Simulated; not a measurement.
# SmHg3O: one candidate of a structure search, part 3 of 4

Aim: relax a trial structure of SmHg3O and see where it ends.

DFT PBE, scalar-relativistic, plane waves, PAW; 4f electrons in the core of a trivalent norm-conserving potential. The steps go on from the part before.

## (4) Coarse relaxation, continued

The end of the coarse run is made exact in the group found at a tolerance of 0.06 Å and reduced to its primitive cell.

input.yaml reads:

```yaml
crystal:
  lattice:
    - [5.1471288069, 0.0, 0.0]
    - [-2.5735644035, 4.4575443034, 0.0]
    - [0.0, 0.0, 7.3832018986]
  atoms:
    - { symbol: Sm, position: [0.0, 0.0, 0.106142904] }
    - { symbol: Hg, position: [0.0, 0.0, 0.5415142297] }
    - { symbol: Hg, position: [0.3333333333, 0.6666666667, 0.2924789023] }
    - { symbol: Hg, position: [0.6666666667, 0.3333333333, 0.2924789023] }
    - { symbol: O, position: [0.0, 0.0, 0.8377191017] }
basis:
  ecutwfc: 690
kpoints:
  mp_grid: { grid: [6, 6, 4] }
hamiltonian:
  xc: pbe
  pseudopotentials:
    kind: paw
    paw: { Sm: "pseudopotentials/pbe/nc/lanthanide_3plus/Sm.nc.paw" }
scf:
  occupations: { method: gaussian, width: 0.1 }
  lower_state_search: "off"
output:
  forces: true
  stress: true
  eigenvalues: true
relax:
  adjacent_minimum: "off"
  f_tol: 0.04
  max_steps: 70
  cell: { stress_tol: 0.4 }
```

Run with:

```sh
$ dft run input.yaml --threads 1 --pin off --max-ram 2560MiB --backend cpu --events-out ev --progress --plain --runs-dir out
```

What it wrote:

```text
Warning: RAYON_NUM_THREADS=1 ignored (pool sized by the plan → 1); use --threads N
Sm: read from a norm-conserving record beside PAW files; such a site has no one-centre terms, and under a hybrid no exact exchange with its core (scaled_semilocal), whatever hamiltonian.pseudopotentials.frozen_core_exchange says
Engine: dft, aarch64-unknown-linux-gnu
Pseudopotentials: kind: paw
Pseudopotential: Sm, nc, valence charge 11, recommended cutoff 680.284656 eV (normal), <dir>
Pseudopotential: Hg, paw, valence charge 20, recommended cutoff 420 eV (normal), Hg.paw
Pseudopotential: O, paw, valence charge 6, recommended cutoff 420 eV (normal), O.paw
Functional definition: PBE
  parameter kappa = 0.804
  parameter beta = 0.06672455060314922
  exchange = pbe_x(kappa = kappa, mu = beta*pi^2/3)
  correlation = pbe_c(beta = beta)
Crystal: 5 atoms, lattice volume = 169.397 Å³
Basis set: ecut = 690 eV, 6931 PW (Γ), exchange–correlation on 90×90×128 points (8 copies of the dense FFT grid, shifted against one another)
Bands: 47, of which v1, the nominal top of the filled ones, is band 39 counted from 1 (38 counted from 0)
Symmetry: 12 space group operations
Space group: P6mm (ITA 183), of the structure as read, at distance tolerance 5.5e-5 Å
k-points: 21 of 144 (time reversal used)
Non-local potential: Sm, projectors of the file, l = 0: 2, l = 1: 2, l = 2: 2, l = 3: 1
Non-local potential: Hg, projectors of the file, l = 0: 3, l = 1: 2, l = 2: 2, l = 3: 1
Non-local potential: O, projectors of the file, l = 0: 2, l = 1: 2, l = 2: 1
PAW form: soft (Blöchl's): semilocal exchange-correlation on the pseudo side does not see the compensation charge
PAW one-centre angular grid: Hg, 590 points (default); XC on 64 Gauss nodes
PAW one-centre angular grid: O, 110 points (default); XC on 64 Gauss nodes
Initial density: superposition of atomic densities (chi_scale 0.1, normalization cell, long waves kept (reshape's long-wave potential 0.41 eV rms))
Initial wavefunctions: pseudopotential atomic-orbital guess
Functional: x = pbe(κ = 0.804, μ = 0.2195149727645171), c = pbe(β = 0.06672455060314922)
SCF iter   1: F=—  HF=-43103.421516 eV  |F-HF|=—  |Δ(HF+E_count)|=         —  Δρ=9.59e-2  dr2=3.70e1  ethr=3.10e-3  ⟨swp⟩=7.8  Hψ=4110  notcnv=0
preconditioner: auto → LDOS  [metal: Δε(μ)=0.058 eV  Ē_g=10.400 eV  σ=0.100 eV  W_gap=0.30  n_scr=34 (ndim 8)  ℏωp=20.4 eV  f_vac=0.256  D(μ)=2.27/eV (n_scr^D=8)  β→1.0]
SCF iter   2: F=—  HF=-43100.703360 eV  |F-HF|=—  |Δ(HF+E_count)|=    2.72e0  Δρ=5.25e-2  dr2=8.20e0  ethr=3.10e-3  ⟨swp⟩=4.1  Hψ=2437  notcnv=0  defer=69
SCF iter   3: F=—  HF=-43098.825411 eV  |F-HF|=—  |Δ(HF+E_count)|=    1.88e0  Δρ=1.79e-2  dr2=5.62e-1  ethr=3.10e-3  ⟨swp⟩=3.3  Hψ=2099  notcnv=0  defer=73
SCF iter   4: F=—  HF=-43098.672050 eV  |F-HF|=—  |Δ(HF+E_count)|=   1.53e-1  Δρ=4.30e-3  dr2=5.22e-2  ethr=7.30e-4  ⟨swp⟩=2.1  Hψ=1735  notcnv=0  defer=72
SCF iter   5: F=—  HF=-43098.671828 eV  |F-HF|=—  |Δ(HF+E_count)|=   2.22e-4  Δρ=2.28e-3  dr2=1.07e-2  ethr=6.78e-5  ⟨swp⟩=2.0  Hψ=1468  notcnv=0  defer=72
SCF iter   6: F=—  HF=-43098.670672 eV  |F-HF|=—  |Δ(HF+E_count)|=   1.16e-3  Δρ=8.49e-4  dr2=3.10e-3  ethr=1.39e-5  ⟨swp⟩=2.0  Hψ=1653  notcnv=0  defer=72
SCF iter   7: F=—  HF=-43098.670417 eV  |F-HF|=—  |Δ(HF+E_count)|=   2.54e-4  Δρ=3.97e-4  dr2=5.88e-4  ethr=4.02e-6  ⟨swp⟩=2.0  Hψ=1307  notcnv=0  defer=72
SCF iter   8: F=—  HF=-43098.670356 eV  |F-HF|=—  |Δ(HF+E_count)|=   6.14e-5  Δρ=1.02e-4  dr2=3.05e-5  ethr=7.64e-7  ⟨swp⟩=2.4  Hψ=1414  notcnv=0  defer=72
SCF iter   9: F=—  HF=-43098.670298 eV  |F-HF|=—  |Δ(HF+E_count)|=   5.82e-5  Δρ=4.87e-5  dr2=7.69e-6  ethr=3.96e-8  ⟨swp⟩=2.5  Hψ=1652  notcnv=0  defer=72
SCF iter  10: F=—  HF=-43098.670296 eV  |F-HF|=—  |Δ(HF+E_count)|=   1.91e-6  Δρ=1.42e-5  dr2=4.25e-7  ethr=9.98e-9  ⟨swp⟩=2.0  Hψ=1383  notcnv=0  defer=72
SCF iter  11: F=-43098.670296 eV  HF=-43098.670296 eV  |F-HF|=3.37e-8  |Δ(HF+E_count)|=   6.32e-8  Δρ=5.04e-6  dr2=6.21e-8  ethr=1.30e-10  ⟨swp⟩=14.3  Hψ=5407  notcnv=0
SCF 1 converged in 11 iterations: F = -43098.670296 eV  dr2 = 6.21e-8
relax step   1: F+E_penalty+E_count = -43098.67029580 eV  Δ(F+E_penalty+E_count) = +0.000e0 eV  max|allowed force component| = 1.033e-1 eV/Å  Δτ_max = 0.0000 Å  P = +0.083 GPa  Ω = 169.397 Å³  (11 SCF iters, dr2 threshold 1.00e-7 eV, accepted)
Crystal: 5 atoms, lattice volume = 170.207 Å³
Initial density: handed on by an earlier stage of this run
Initial wavefunctions: those handed on with the density
iter 1 solved again at ethr=5.70e-6 eV; its pass at ethr=3.10e-3 eV (dr2=4.39e-3 eV) is discarded
SCF iter   1: F=—  HF=-43098.670876 eV  |F-HF|=—  |Δ(HF+E_count)|=         —  Δρ=1.34e-3  dr2=4.17e-3  ethr=5.70e-6  ⟨swp⟩=2.2  Hψ=5153  notcnv=0
preconditioner: auto → LDOS  [metal: Δε(μ)=0.038 eV  Ē_g=11.035 eV  σ=0.100 eV  W_gap=0.21  n_scr=34 (ndim 8)  ℏωp=20.3 eV  f_vac=0.289  D(μ)=3.40/eV (n_scr^D=22)  β→1.0]
SCF iter   2: F=—  HF=-43098.670237 eV  |F-HF|=—  |Δ(HF+E_count)|=   6.40e-4  Δρ=7.99e-4  dr2=1.08e-3  ethr=5.41e-6  ⟨swp⟩=2.9  Hψ=1475  notcnv=0
SCF iter   3: F=—  HF=-43098.669997 eV  |F-HF|=—  |Δ(HF+E_count)|=   2.40e-4  Δρ=2.98e-4  dr2=1.81e-4  ethr=1.41e-6  ⟨swp⟩=2.1  Hψ=1606  notcnv=0
SCF iter   4: F=—  HF=-43098.669940 eV  |F-HF|=—  |Δ(HF+E_count)|=   5.69e-5  Δρ=9.05e-5  dr2=1.99e-5  ethr=2.35e-7  ⟨swp⟩=2.2  Hψ=1542  notcnv=0
SCF iter   5: F=—  HF=-43098.669937 eV  |F-HF|=—  |Δ(HF+E_count)|=   3.23e-6  Δρ=2.04e-5  dr2=1.19e-6  ethr=2.59e-8  ⟨swp⟩=2.5  Hψ=1601  notcnv=0
SCF iter   6: F=-43098.669937 eV  HF=-43098.669937 eV  |F-HF|=6.88e-8  |Δ(HF+E_count)|=   2.61e-8  Δρ=8.55e-6  dr2=1.85e-7  ethr=6.49e-10  ⟨swp⟩=7.4  Hψ=4403  notcnv=0
SCF 2 converged in 6 iterations: F = -43098.669937 eV  dr2 = 1.85e-7
relax step   2: F+E_penalty+E_count = -43098.66993682 eV  Δ(F+E_penalty+E_count) = +3.590e-4 eV  max|allowed force component| = 1.241e-1 eV/Å  Δτ_max = 0.0219 Å  P = -0.157 GPa  Ω = 170.207 Å³  energy of the carried Pulay correction = -5.771e-6 eV  (6 SCF iters, dr2 threshold 5.00e-7 eV, rejected (line search))
Crystal: 5 atoms, lattice volume = 169.837 Å³
Basis set: ecut = 690 eV, 6955 PW (Γ), exchange–correlation on 90×90×128 points (8 copies of the dense FFT grid, shifted against one another)
iter 1 solved again at ethr=2.00e-6 eV; its pass at ethr=3.10e-3 eV (dr2=1.54e-3 eV) is discarded
SCF iter   1: F=—  HF=-43098.671819 eV  |F-HF|=—  |Δ(HF+E_count)|=         —  Δρ=1.07e-3  dr2=1.60e-3  ethr=2.00e-6  ⟨swp⟩=3.0  Hψ=4845  notcnv=0
preconditioner: auto → LDOS  [metal: Δε(μ)=0.046 eV  Ē_g=11.033 eV  σ=0.100 eV  W_gap=0.26  n_scr=34 (ndim 8)  ℏωp=20.3 eV  f_vac=0.290  D(μ)=3.42/eV (n_scr^D=22)  β→1.0]
SCF iter   2: F=—  HF=-43098.671570 eV  |F-HF|=—  |Δ(HF+E_count)|=   2.49e-4  Δρ=6.20e-4  dr2=5.08e-4  ethr=2.00e-6  ⟨swp⟩=3.0  Hψ=1540  notcnv=0
SCF iter   3: F=—  HF=-43098.671468 eV  |F-HF|=—  |Δ(HF+E_count)|=   1.03e-4  Δρ=1.81e-4  dr2=5.66e-5  ethr=6.60e-7  ⟨swp⟩=2.9  Hψ=1505  notcnv=0
SCF iter   4: F=—  HF=-43098.671434 eV  |F-HF|=—  |Δ(HF+E_count)|=   3.39e-5  Δρ=6.59e-5  dr2=7.19e-6  ethr=7.35e-8  ⟨swp⟩=2.1  Hψ=1728  notcnv=0
SCF iter   5: F=—  HF=-43098.671414 eV  |F-HF|=—  |Δ(HF+E_count)|=   1.97e-5  Δρ=1.33e-5  dr2=4.78e-7  ethr=9.33e-9  ⟨swp⟩=2.0  Hψ=1451  notcnv=0
SCF iter   6: F=—  HF=-43098.671448 eV  |F-HF|=—  |Δ(HF+E_count)|=   3.35e-5  Δρ=6.14e-6  dr2=7.73e-8  ethr=6.21e-10  ⟨swp⟩=2.1  Hψ=1527  notcnv=0
SCF iter   7: F=—  HF=-43098.671448 eV  |F-HF|=—  |Δ(HF+E_count)|=  1.82e-10  Δρ=1.77e-6  dr2=9.18e-9  ethr=1.00e-10  ⟨swp⟩=2.0  Hψ=1452  notcnv=0
SCF iter   8: F=-43098.671448 eV  HF=-43098.671448 eV  |F-HF|=4.15e-10  |Δ(HF+E_count)|=  5.31e-10  Δρ=5.35e-7  dr2=6.66e-10  ethr=4.16e-12  ⟨swp⟩=6.3  Hψ=4142  notcnv=0
SCF 3 converged in 8 iterations: F = -43098.671448 eV  dr2 = 6.66e-10
relax step   3: F+E_penalty+E_count = -43098.67144783 eV  Δ(F+E_penalty+E_count) = -1.152e-3 eV  max|allowed force component| = 4.939e-2 eV/Å  Δτ_max = 0.0071 Å  P = -0.027 GPa  Ω = 169.837 Å³  energy of the carried Pulay correction = -3.139e-6 eV  (8 SCF iters, accepted)
Crystal: 5 atoms, lattice volume = 169.771 Å³
iter 1 solved again at ethr=1.51e-7 eV; its pass at ethr=3.10e-3 eV (dr2=1.16e-4 eV) is discarded
SCF iter   1: F=—  HF=-43098.671594 eV  |F-HF|=—  |Δ(HF+E_count)|=         —  Δρ=2.91e-4  dr2=1.10e-4  ethr=1.51e-7  ⟨swp⟩=3.0  Hψ=4574  notcnv=0
preconditioner: auto → LDOS  [metal: Δε(μ)=0.044 eV  Ē_g=11.042 eV  σ=0.100 eV  W_gap=0.24  n_scr=34 (ndim 8)  ℏωp=20.4 eV  f_vac=0.290  D(μ)=3.41/eV (n_scr^D=22)  β→1.0]
SCF iter   2: F=—  HF=-43098.671571 eV  |F-HF|=—  |Δ(HF+E_count)|=   2.28e-5  Δρ=1.68e-4  dr2=3.52e-5  ethr=1.43e-7  ⟨swp⟩=3.0  Hψ=1540  notcnv=0
SCF iter   3: F=—  HF=-43098.671562 eV  |F-HF|=—  |Δ(HF+E_count)|=   8.66e-6  Δρ=3.66e-5  dr2=2.66e-6  ethr=4.57e-8  ⟨swp⟩=3.0  Hψ=1540  notcnv=0
SCF iter   4: F=—  HF=-43098.671562 eV  |F-HF|=—  |Δ(HF+E_count)|=   4.22e-7  Δρ=1.39e-5  dr2=3.52e-7  ethr=3.45e-9  ⟨swp⟩=2.0  Hψ=1565  notcnv=0
SCF iter   5: F=-43098.671562 eV  HF=-43098.671562 eV  |F-HF|=7.84e-9  |Δ(HF+E_count)|=   7.22e-8  Δρ=3.20e-6  dr2=1.99e-8  ethr=1.98e-10  ⟨swp⟩=7.0  Hψ=4239  notcnv=0
SCF 4 converged in 5 iterations: F = -43098.671562 eV  dr2 = 1.99e-8
relax step   4: F+E_penalty+E_count = -43098.67156162 eV  Δ(F+E_penalty+E_count) = -1.138e-4 eV  max|allowed force component| = 1.876e-2 eV/Å  Δτ_max = 0.0043 Å  P = -0.009 GPa  Ω = 169.771 Å³  energy of the carried Pulay correction = -2.668e-6 eV  (5 SCF iters, dr2 threshold 1.52e-7 eV, accepted)
Initial wavefunctions: pseudopotential atomic-orbital guess (no wavefunctions were taken with the density)
iter 1 solved again at ethr=6.75e-8 eV; its pass at ethr=3.10e-3 eV (dr2=5.20e-5 eV) is discarded
SCF iter   1: F=—  HF=-43098.671494 eV  |F-HF|=—  |Δ(HF+E_count)|=         —  Δρ=1.50e-5  dr2=2.46e-8  ethr=6.75e-8  ⟨swp⟩=4.8  Hψ=7132  notcnv=0
preconditioner: auto → LDOS  [metal: Δε(μ)=0.044 eV  Ē_g=11.041 eV  σ=0.100 eV  W_gap=0.24  n_scr=34 (ndim 8)  ℏωp=20.4 eV  f_vac=0.290  D(μ)=3.41/eV (n_scr^D=22)  β→1.0]
SCF iter   2: F=—  HF=-43098.671567 eV  |F-HF|=—  |Δ(HF+E_count)|=   7.28e-5  Δρ=3.35e-6  dr2=1.58e-8  ethr=3.19e-11  ⟨swp⟩=3.5  Hψ=2413  notcnv=0
SCF iter   3: F=-43098.671567 eV  HF=-43098.671566 eV  |F-HF|=2.42e-7  |Δ(HF+E_count)|=   2.35e-7  Δρ=1.55e-6  dr2=2.50e-9  ethr=4.16e-12  ⟨swp⟩=5.9  Hψ=4973  notcnv=0
SCF 5 converged in 3 iterations: F = -43098.671567 eV  dr2 = 2.50e-9
relax step   5: F+E_penalty+E_count = -43098.67156668 eV  Δ(F+E_penalty+E_count) = -5.065e-6 eV  max|allowed force component| = 1.878e-2 eV/Å  Δτ_max = 0.0000 Å  P = -0.009 GPa  Ω = 169.771 Å³  stress off target by 2.95e-2 GPa  SCF on the basis re-selected at this cell (its energy is not comparable with the rows above)  (3 SCF iters)
basis re-selected at this cell: Δ(F+E_penalty+E_count) = -5.065e-6 eV, ΔP = +0.000 GPa vs the last step (what re-selecting the basis moved, of the pressure what is left beyond the Pulay correction that the steps carried, after the strain that the cell walked since its last selection, with what the two solves' SCF thresholds leave and, on support functions, any second-order correction that the steps lacked; it is no measure of the basis error at this ecutwfc). This SCF's stress stands 2.95e-2 GPa from its target on what of the cell is left free (relax.cell.stress_tol is 4.00e-1 GPa) and its largest allowed force component is 1.88e-2 eV/Å (relax.f_tol is 4.00e-2 eV/Å): within both
SCF converged after 3 iterations
Free energy (F): -43098.671567 eV
Harris-Foulkes:  -43098.671566 eV  (|F-HF|=2.42e-7)
Internal energy: -43098.654540 eV  (E = F + TS)
E sigma→0 (E₀):  -43098.663053 eV
Entropy (-TS):   -0.017027 eV (-3.405 meV/atom)
Fermi energy:    7.176118 eV
--- Per-component energies (eV) ---
  E_band       = -1766.945583
  E_kinetic    = 2245.123256
  E_local      = -14003.543878  (includes V_loc(G=0)·N_el)
  E_nonlocal   = 296.519451
  E_hartree    = 6061.536630
  E_xc         = -1006.755795
  E_vxc        = -1067.559770  (∫ρ·V_xc dr)
  E_paw        = -29990.750440  (= ΣΔE_a)
  E_vpaw       = -1360.554765  (= ΣTr[D̂ρ^β])
  E_aug_tail   = 0.000599  (compensation charges beyond the density's cutoff)
  E_ewald      = -6700.784361
  E_smearing   = -0.017027  (= −TS)
  E_closure    = 0.000000  (closes the sum)
  Σ components = -43098.671567   (vs F -43098.671567, Δ=0.00e0)
--- Forces (eV/Å), atoms counted from 1 ---
  atom   1  Sm     0.00000000     0.00000000     0.01877356
  atom   2  Hg    -0.00000000    -0.00000000    -0.00992897
  atom   3  Hg     0.00000000    -0.00000000     0.00203557
  atom   4  Hg    -0.00000000     0.00000000     0.00203557
  atom   5  O      0.00000000    -0.00000000    -0.01294095
  max |Σ_I F_I| component: 2.52e-5 eV/Å
--- Stress (GPa, compression-positive) ---
       -0.028762       0.000000       0.000000
        0.000000      -0.028762      -0.000000
       -0.000000      -0.000000       0.029546
  P = ⅓ Tr σ = -0.0093 GPa (-0.093 kbar)
--- Band table (eV; the first three rows and the last of 21) ---
  k-point 0: bands = ["-108.1961", "-108.1938", "-107.1265", "-56.6463", "-56.6463", "-56.6204", "-56.6140", "-56.6085", "-56.6085", "-55.5924", "-55.5924", "-55.5450", "-33.9923", "-14.2498", "-13.5269", "-13.5269", "-8.8132", "-1.0067", "-0.4086", "-0.4086", "-0.3318", "-0.3318", "-0.1839", "-0.1839", "0.2625", "0.2625", "0.3679", "0.3885", "0.8997", "1.0186", "1.0186", "1.0880", "1.0880", "3.4233", "4.8031", "4.8775", "4.8775", "7.3639", "7.4450", "7.4450", "8.4949", "9.6664", "9.6664", "11.0915", "12.3507", "12.3507", "12.8189"]
  k-point 1: bands = ["-108.1961", "-108.1938", "-107.1265", "-56.6463", "-56.6463", "-56.6204", "-56.6140", "-56.6085", "-56.6085", "-55.5924", "-55.5924", "-55.5450", "-33.9923", "-14.2548", "-13.5270", "-13.5270", "-8.7854", "-1.0356", "-0.4089", "-0.4089", "-0.3318", "-0.3318", "-0.1782", "-0.1782", "0.2611", "0.2611", "0.3681", "0.3975", "0.7128", "1.0191", "1.0191", "1.0890", "1.0890", "3.2285", "4.8349", "4.8349", "5.4735", "7.3673", "7.4468", "7.4468", "8.5781", "9.8805", "9.8805", "11.1602", "12.3113", "12.3113", "12.4892"]
  k-point 2: bands = ["-108.1961", "-108.1938", "-107.1265", "-56.6463", "-56.6463", "-56.6204", "-56.6140", "-56.6085", "-56.6085", "-55.5924", "-55.5924", "-55.5450", "-33.9922", "-14.2598", "-13.5270", "-13.5270", "-8.7572", "-1.0683", "-0.4092", "-0.4092", "-0.3318", "-0.3318", "-0.1725", "-0.1725", "0.2597", "0.2597", "0.3683", "0.4120", "0.5436", "1.0195", "1.0195", "1.0900", "1.0900", "3.1191", "4.7935", "4.7935", "6.0809", "7.3707", "7.4485", "7.4485", "8.8084", "10.1424", "10.1424", "10.7129", "12.1294", "12.1294", "12.2735"]
  k-point 20: bands = ["-108.1949", "-108.1949", "-107.1265", "-56.6495", "-56.6274", "-56.6274", "-56.6172", "-56.6172", "-56.6052", "-55.5924", "-55.5924", "-55.5450", "-33.9917", "-14.2557", "-13.5405", "-13.5405", "-8.7523", "-0.9928", "-0.6610", "-0.6610", "-0.5227", "-0.0765", "-0.0765", "0.2041", "0.2041", "0.4013", "0.4978", "0.8437", "0.8437", "0.8443", "1.0546", "1.0546", "2.6992", "2.6992", "2.9277", "4.7723", "4.7723", "5.5547", "8.0931", "8.0931", "8.3186", "10.1933", "10.1933", "11.0053", "11.2980", "11.2980", "12.5737"]
--- Relaxed structure (4 steps of the walk, 3 accepted, 1 SCFs on fresh bases) ---
  F+E_penalty+E_count = -43098.67156668 eV   max|allowed force component| = 1.878e-2 eV/Å   (the final SCF, on the basis selected at the relaxed cell)
  cell:  # Å, volume = 169.7710 Å³
    - [5.1417293391907055, 2.883727109316599e-11, 4.180361355577907e-34]
    - [-2.5708646696203266, 4.4528682271085085, -2.348773472875734e-34]
    - [9.422978008158007e-34, 2.784061684228502e-34, 7.415055857960606]
  atoms:
    - { symbol: Sm, position: [8.355020527718913e-36, 1.3591911160911306e-35, 0.10459729220852976] }
    - { symbol: Hg, position: [-2.3920283522876617e-35, -2.601365778473916e-35, 0.5415698764934886] }
    - { symbol: Hg, position: [0.33333333333333326, 0.6666666666666666, 0.293090720943727] }
    - { symbol: Hg, position: [0.6666666666666667, 0.33333333333333326, 0.293090720943727] }
    - { symbol: O, position: [2.9381045809929728e-36, -3.6005062679956227e-37, 0.8379854294105277] }
```

Wall time 2.5 min (1 thread of Arm Neoverse V2, shared host); peak memory 0.6 GiB.

Step by step:

```
step  E - E(step 1) (eV/cell)  largest force component (eV/Å)  pressure (GPa)  volume (Å³)
   1                   0.0000                          0.1033            0.08       169.40
   2                   0.0004                          0.1241           -0.16       170.21
   3                  -0.0012                          0.0494           -0.03       169.84
   4                  -0.0013                          0.0188           -0.01       169.77
   5                  -0.0013                          0.0188           -0.01       169.77
```

Step 1 is the start. Step 5 repeats the geometry before it on a plane-wave basis chosen anew for that cell, so its energy need not be comparable with the rows above. Step 2 was tried and not accepted.

|  | before | after | change |
| --- | --- | --- | --- |
| a (Å) | 5.147 | 5.142 | -0.1 % |
| b (Å) | 5.147 | 5.142 | -0.1 % |
| c (Å) | 7.383 | 7.415 | +0.4 % |
| volume (Å³/atom) | 33.88 | 33.95 | +0.2 % |
| shortest distance (Å) | 1.982 | 1.977 | -0.2 % |
| space group (0.01 Å) | P6mm | P6mm | same |

Forces and stress were held to the start's 12 operations: a distortion of lower symmetry was not tested.

(Part 3 of 4 ends here.)
